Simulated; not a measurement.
# Fe3C: a trial structure relaxed, part 3 of 4

Aim: relax Fe3C from this start, Cu3Au (L1_2) type (Pm-3m, No. 221), and see where it ends.

DFT PBE, scalar-relativistic, plane waves, PAW. Earlier steps stand in the parts before.

## Step 4: Stability test: the unmoved cell on a coarse mesh

The input, input.yaml:

```yaml
crystal:
  lattice:
    - [3.3912566892, 0.0, 0.0]
    - [0.0, 3.3912566892, 0.0]
    - [0.0, 0.0, 6.7825133784]
  atoms:
    - { symbol: Fe, position: [0.0, 0.5, 0.25], spin: 2.24 }
    - { symbol: Fe, position: [0.0, 0.5, 0.75], spin: 2.24 }
    - { symbol: Fe, position: [0.5, 1.0, 0.25], spin: 2.24 }
    - { symbol: Fe, position: [0.5, 1.0, 0.75], spin: 2.24 }
    - { symbol: Fe, position: [0.5, 0.5, 0.0], spin: 2.24 }
    - { symbol: Fe, position: [0.5, 0.5, 0.5], spin: 2.24 }
    - { symbol: C, position: [0.0, 0.0, 0.5], spin: -0.22 }
    - { symbol: C, position: [0.0, 0.0, 1.0], spin: -0.22 }
basis:
  ecutwfc: 420
kpoints:
  mp_grid: { grid: [8, 8, 4] }
hamiltonian:
  xc: pbe
scf:
  occupations: { method: gaussian, width: 0.1 }
output:
  forces: true
  stress: true
  eigenvalues: true
  populations: true
magnetization:
  spin_polarized: true
```

Started as:

```
> dft run input.yaml --threads 1 --pin off --max-ram 2560MiB --backend cpu --events-out ev --progress --plain --runs-dir out
```

Standard output:

```text
Warning: RAYON_NUM_THREADS=1 ignored (pool sized by the plan → 1); use --threads N
Engine: dft, x86_64-unknown-linux-gnu
Pseudopotentials: kind: paw
Pseudopotential: Fe, paw, valence charge 16, recommended cutoff 420 eV (normal), Fe.paw
Pseudopotential: C, paw, valence charge 4, recommended cutoff 420 eV (normal), C.paw
Functional definition: PBE
  parameter kappa = 0.804
  parameter beta = 0.06672455060314922
  exchange = pbe_x(kappa = kappa, mu = beta*pi^2/3)
  correlation = pbe_c(beta = beta)
Crystal: 8 atoms, lattice volume = 78.003 Å³
Basis set: ecut = 420 eV, 1507 PW (Γ), exchange–correlation on 48×48×96 points (8 copies of the dense FFT grid, shifted against one another)
Bands: 71, of which v1, the nominal top of the filled ones, is band 52 counted from 1 (51 counted from 0)
Symmetry: 32 space group operations
Space group: Pm-3m (ITA 221), of the structure as read, at distance tolerance 4.3e-5 Å
Magnetic group: BNS 221.92 (UNI 1594), of the structure as read, at distance tolerance 4.3e-5 Å
k-points: 45 of 256
Non-local potential: Fe, projectors of the file, l = 0: 3, l = 1: 2, l = 2: 3, l = 3: 1
Non-local potential: C, projectors of the file, l = 0: 2, l = 1: 2, l = 2: 1
PAW form: soft (Blöchl's): semilocal exchange-correlation on the pseudo side does not see the compensation charge
PAW one-centre angular grid: Fe, 590 points (default); XC on 64 Gauss nodes
PAW one-centre angular grid: C, 110 points (default); XC on 64 Gauss nodes
Initial density: superposition of atomic densities (chi_scale 0.1, normalization cell, long waves kept (reshape's long-wave potential 0.00 eV rms))
Starting moments: Σ|m| = 13.88 μB on 8 of 8 sites
Initial wavefunctions: pseudopotential atomic-orbital guess
Functional: x = pbe(κ = 0.804, μ = 0.2195149727645171), c = pbe(β = 0.06672455060314922)
SCF iter   1: F=—  HF=-27370.582983 eV  |F-HF|=—  |Δ(HF+E_count)|=         —  Δρ=4.95e-2 (↑4.95e-2 ↓4.94e-2)  dr2=4.03e0  dr2_m=9.80e-1  M=10.326 μB ∫|m|=11.030 μB  β_m=0.30  ethr=3.10e-3  ⟨swp⟩=5.2  Hψ=19216  notcnv=0  defer=59
Mixer restart at iter 1: flushing history
preconditioner: auto → Kerker (q_TF=auto, 2.862 Å⁻¹)  [metal: Δε(μ)=0.000 eV  Ē_g=7.282 eV  σ=0.100 eV  W_gap=0.00  n_scr=38 (ndim 8)  ℏωp=31.5 eV  f_vac=0.000  D(μ)=8.24/eV (n_scr^D=116)]
spin=Collinear: Kerker preconditioning applied to the charge; magnetization (m = ρ↑ − ρ↓) channel mixes plain (no charge-response kernel on spin).
SCF iter   2: F=—  HF=-27373.055618 eV  |F-HF|=—  |Δ(HF+E_count)|=    2.47e0  Δρ=3.59e-2 (↑2.11e-2 ↓3.59e-2)  dr2=2.37e0  dr2_m=2.67e-1  M=11.024 μB ∫|m|=11.818 μB  β_m=0.49  ethr=3.10e-3  ⟨swp⟩=2.0  Hψ=8322  notcnv=0  defer=555
SCF iter   3: F=—  HF=-27377.592503 eV  |F-HF|=—  |Δ(HF+E_count)|=    4.54e0  Δρ=1.72e-2 (↑1.27e-2 ↓1.72e-2)  dr2=5.50e-1  dr2_m=8.28e-2  M=11.574 μB ∫|m|=12.498 μB  β_m=0.67  ethr=2.28e-3  ⟨swp⟩=2.6  Hψ=9457  notcnv=0  defer=576
SCF iter   4: F=—  HF=-27378.618437 eV  |F-HF|=—  |Δ(HF+E_count)|=    1.03e0  Δρ=1.69e-2 (↑1.69e-2 ↓7.62e-3)  dr2=1.25e-1  dr2_m=8.79e-2  M=12.054 μB ∫|m|=13.068 μB  β_m=0.76  ethr=5.29e-4  ⟨swp⟩=2.2  Hψ=8624  notcnv=0  defer=547
SCF iter   5: F=—  HF=-27378.629446 eV  |F-HF|=—  |Δ(HF+E_count)|=   1.10e-2  Δρ=2.93e-3 (↑2.34e-3 ↓2.93e-3)  dr2=1.60e-2  dr2_m=2.36e-4  M=11.952 μB ∫|m|=12.962 μB  β_m=0.88  ethr=1.21e-4  ⟨swp⟩=2.0  Hψ=10073  notcnv=0  defer=547
SCF iter   6: F=—  HF=-27378.627534 eV  |F-HF|=—  |Δ(HF+E_count)|=   1.91e-3  Δρ=1.32e-3 (↑1.32e-3 ↓5.48e-4)  dr2=6.61e-4  dr2_m=3.31e-4  M=12.041 μB ∫|m|=13.063 μB  β_m=0.90  ethr=1.54e-5  ⟨swp⟩=2.0  Hψ=10045  notcnv=0  defer=547
SCF iter   7: F=—  HF=-27378.628462 eV  |F-HF|=—  |Δ(HF+E_count)|=   9.28e-4  Δρ=1.07e-3 (↑1.07e-3 ↓2.96e-4)  dr2=5.22e-4  dr2_m=2.56e-4  M=12.039 μB ∫|m|=13.063 μB  β_m=0.95  ethr=6.35e-7  ⟨swp⟩=2.2  Hψ=9353  notcnv=0  defer=547
SCF iter   8: F=—  HF=-27378.628527 eV  |F-HF|=—  |Δ(HF+E_count)|=   6.49e-5  Δρ=1.79e-4 (↑1.79e-4 ↓1.13e-4)  dr2=4.45e-5  dr2_m=3.48e-6  M=12.030 μB ∫|m|=13.053 μB  β_m=0.86  ethr=5.02e-7  ⟨swp⟩=2.1  Hψ=8621  notcnv=0  defer=547
SCF iter   9: F=—  HF=-27378.628525 eV  |F-HF|=—  |Δ(HF+E_count)|=   1.99e-6  Δρ=1.05e-4 (↑1.05e-4 ↓6.61e-5)  dr2=1.46e-5  dr2_m=5.18e-7  M=12.029 μB ∫|m|=13.053 μB  β_m=0.76  ethr=4.27e-8  ⟨swp⟩=2.5  Hψ=10635  notcnv=0  defer=547
SCF iter  10: F=—  HF=-27378.628525 eV  |F-HF|=—  |Δ(HF+E_count)|=   6.39e-7  Δρ=5.27e-5 (↑5.27e-5 ↓1.78e-5)  dr2=1.79e-6  dr2_m=3.92e-7  M=12.029 μB ∫|m|=13.053 μB  β_m=0.88  ethr=1.40e-8  ⟨swp⟩=2.2  Hψ=8245  notcnv=0  defer=547
SCF iter  11: F=—  HF=-27378.628526 eV  |F-HF|=—  |Δ(HF+E_count)|=   1.98e-7  Δρ=1.03e-5 (↑1.03e-5 ↓4.08e-6)  dr2=5.75e-8  dr2_m=2.43e-8  M=12.030 μB ∫|m|=13.053 μB  β_m=0.94  ethr=1.72e-9  ⟨swp⟩=2.0  Hψ=8493  notcnv=0  defer=547
SCF iter  12: F=-27378.628526 eV  HF=-27378.628526 eV  |F-HF|=1.36e-8  |Δ(HF+E_count)|=   2.75e-8  Δρ=2.97e-6 (↑2.97e-6 ↓2.43e-6)  dr2=1.58e-8  dr2_m=1.02e-9  M=12.030 μB ∫|m|=13.053 μB  ethr=5.53e-11  ⟨swp⟩=8.5  Hψ=26354  notcnv=0
SCF 1 converged in 12 iterations: F = -27378.628526 eV  dr2 = 1.58e-8
SCF converged after 12 iterations
Magnetization: 12.0296 μB (58.0148 up, 45.9852 down)
Absolute magnetization: 13.0555 μB (∫|ρ↑−ρ↓|, with the PAW one-centre terms)
Spin contamination: 0.2255 ħ² per cell (⟨S²⟩ above its minimum at these occupations)
Per-site moments (μB) at R_I (Å): [(2.043198773966107, 0.9891669981919936), (2.043198773966107, 0.9891669981919934), (2.043198773966104, 0.9891669981919936), (2.0431987739661044, 0.9891669981919934), (2.0431866251596547, 0.9891669981919936), (2.043186625159655, 0.9891669981919934), (-0.21310863469278152, 0.9891669981919934), (-0.21310863469278143, 0.9891669981919936)]
Free energy (F): -27378.628526 eV
Harris-Foulkes:  -27378.628526 eV  (|F-HF|=1.36e-8)
Internal energy: -27378.588575 eV  (E = F + TS)
E sigma→0 (E₀):  -27378.608550 eV
Entropy (-TS):   -0.039951 eV (-4.994 meV/atom)
Fermi energy:    19.093980 eV
--- Per-component energies (eV) ---
  E_band       = -1194.476167
  E_kinetic    = 2278.008641
  E_local      = -13261.273639  (includes V_loc(G=0)·N_el)
  E_nonlocal   = 1371.299254
  E_hartree    = 5628.480166
  E_xc         = -801.876892
  E_vxc        = -1028.217000  (∫ρ·V_xc dr)
  E_paw        = -8398.989210  (= ΣΔE_a)
  E_vpaw       = -1811.269379  (= ΣTr[D̂ρ^β])
  E_aug_tail   = 0.006778  (compensation charges beyond the density's cutoff)
  E_ewald      = -14194.243673
  E_smearing   = -0.039951  (= −TS)
  E_closure    = 0.000000  (closes the sum)
  Σ components = -27378.628526   (vs F -27378.628526, Δ=0.00e0)
--- Forces (eV/Å), atoms counted from 1 ---
  atom   1  Fe     0.00000000     0.00000000     0.00000000
  atom   2  Fe     0.00000000     0.00000000     0.00000000
  atom   3  Fe     0.00000000     0.00000000     0.00000000
  atom   4  Fe     0.00000000     0.00000000     0.00000000
  atom   5  Fe    -0.00000000    -0.00000000     0.00000000
  atom   6  Fe    -0.00000000     0.00000000    -0.00000000
  atom   7  C     -0.00000000    -0.00000000     0.00000000
  atom   8  C     -0.00000000    -0.00000000    -0.00000000
  max |Σ_I F_I| component: 3.10e-29 eV/Å
--- Stress (GPa, compression-positive) ---
        0.020752      -0.000000       0.000000
        0.000000       0.020752       0.000000
        0.000000       0.000000       0.020755
  P = ⅓ Tr σ = 0.0208 GPa (0.208 kbar)
--- Band table (eV; the first three rows and the last of 90) ---
  k-point 0 ↑: bands = ["-69.4934", "-69.4464", "-69.3999", "-69.3535", "-69.3535", "-69.3532", "-35.7169", "-35.7169", "-35.7169", "-35.6286", "-35.6286", "-35.5395", "-35.4911", "-35.4911", "-35.4591", "-35.4519", "-35.4519", "-35.4519", "-35.4506", "-35.3023", "-35.3023", "-35.2523", "-35.2523", "-35.2523", "5.6206", "7.1086", "10.9914", "12.0006", "13.4561", "13.9552", "13.9552", "14.3174", "14.3174", "14.3348", "14.3348", "14.3348", "14.8191", "15.7336", "16.2515", "16.2515", "16.3993", "16.4922", "16.6395", "16.6395", "16.6395", "16.8036", "16.9754", "16.9754", "16.9754", "17.2338", "17.2338", "17.5750", "17.9037", "17.9037", "18.0959", "18.8882", "19.2876", "19.2876", "19.2876", "19.2894", "20.0098", "20.3780", "20.3780", "21.5377", "24.0864", "26.6167", "26.6167", "27.3429", "27.3429", "27.3429", "28.0239"]
  k-point 1 ↑: bands = ["-69.4886", "-69.4575", "-69.3889", "-69.3582", "-69.3535", "-69.3533", "-35.7068", "-35.7068", "-35.7014", "-35.6461", "-35.6461", "-35.5914", "-35.4809", "-35.4809", "-35.4581", "-35.4550", "-35.4550", "-35.4530", "-35.3957", "-35.2949", "-35.2949", "-35.2708", "-35.2594", "-35.2594", "5.7800", "6.7961", "11.4735", "12.1086", "13.2668", "13.9753", "14.0271", "14.0271", "14.3055", "14.3055", "14.3919", "14.4687", "14.7285", "15.4275", "16.0832", "16.0832", "16.1785", "16.1785", "16.3688", "16.3875", "16.5034", "16.9049", "17.0424", "17.5190", "17.5190", "17.5905", "17.5905", "17.7636", "17.8086", "17.9046", "18.1713", "18.7801", "19.1936", "19.1936", "19.2878", "19.2891", "20.0361", "20.0361", "20.5395", "21.5899", "24.2190", "26.2093", "26.8843", "26.8843", "27.3901", "27.3901", "28.1091"]
  k-point 2 ↑: bands = ["-69.4754", "-69.4754", "-69.3712", "-69.3712", "-69.3534", "-69.3534", "-35.6797", "-35.6797", "-35.6797", "-35.6797", "-35.6570", "-35.6570", "-35.4648", "-35.4648", "-35.4648", "-35.4648", "-35.4555", "-35.4555", "-35.3227", "-35.3227", "-35.2770", "-35.2770", "-35.2770", "-35.2770", "6.2217", "6.2217", "12.1988", "12.1988", "13.2172", "13.2172", "14.1878", "14.1878", "14.1878", "14.1878", "14.5447", "14.5447", "14.8850", "14.8850", "15.9545", "15.9545", "15.9545", "15.9545", "16.2495", "16.2495", "16.7196", "16.7196", "17.4805", "17.4805", "17.8914", "17.8914", "17.8963", "17.8963", "17.8963", "17.8963", "18.4825", "18.4825", "19.2885", "19.2885", "19.3704", "19.3704", "19.3704", "19.3704", "21.3275", "21.3275", "24.9056", "24.9056", "27.2976", "27.2976", "27.2976", "27.2976", "28.2929"]
  k-point 44 ↓: bands = ["-66.9984", "-66.9984", "-66.9983", "-66.9983", "-66.9983", "-66.9983", "-33.5134", "-33.5134", "-33.3484", "-33.3484", "-33.2826", "-33.2826", "-33.2826", "-33.2826", "-33.0222", "-33.0222", "-32.9744", "-32.9744", "-32.9744", "-32.9744", "-32.9403", "-32.9403", "-32.9121", "-32.9121", "7.7153", "7.7153", "13.2998", "13.2998", "13.2998", "13.2998", "14.5944", "14.5944", "15.3020", "15.3020", "16.2236", "16.2236", "16.2236", "16.2236", "17.4161", "17.4161", "17.7235", "17.7235", "17.7235", "17.7235", "18.1431", "18.1431", "19.5586", "19.5586", "19.5586", "19.5586", "19.9732", "19.9732", "19.9930", "19.9930", "20.1985", "20.1985", "20.3776", "20.3776", "20.8348", "20.8348", "20.9308", "20.9308", "20.9308", "20.9308", "27.0602", "27.0602", "27.0602", "27.0602", "27.5189", "27.5189", "28.6083"]
--- Löwdin populations: 8 sites ---
  site symbol       q [e]    m [muB]
     0     Fe     15.5444     2.1019
     1     Fe     15.5444     2.1019
     2     Fe     15.5444     2.1019
     3     Fe     15.5444     2.1019
     4     Fe     15.5444     2.1019
     5     Fe     15.5444     2.1019
     6      C      4.9083    -0.2682
     7      C      4.9083    -0.2682
  spilling = 0.008819 (of n_electrons = 104.000000)
```

Run time: 27 s. Hardware: 1 thread of Intel Xeon 6975P-C (Granite Rapids), shared host; peak memory 0.69 GiB.

Site by site:

```csv
atom,moment in the atom's sphere (μB),Löwdin electrons
Fe1,2.04,15.54
Fe2,2.04,15.54
Fe3,2.04,15.54
Fe4,2.04,15.54
Fe5,2.04,15.54
Fe6,2.04,15.54
C7,-0.21,4.91
C8,-0.21,4.91
```

The Löwdin counts miss 0.92 of the 104 electrons, which the atomic orbitals do not span, so they are no charges.

The cell is 2 times the relaxed one, so that distortions of longer period can show.

(Continued in part 4 of 4.)
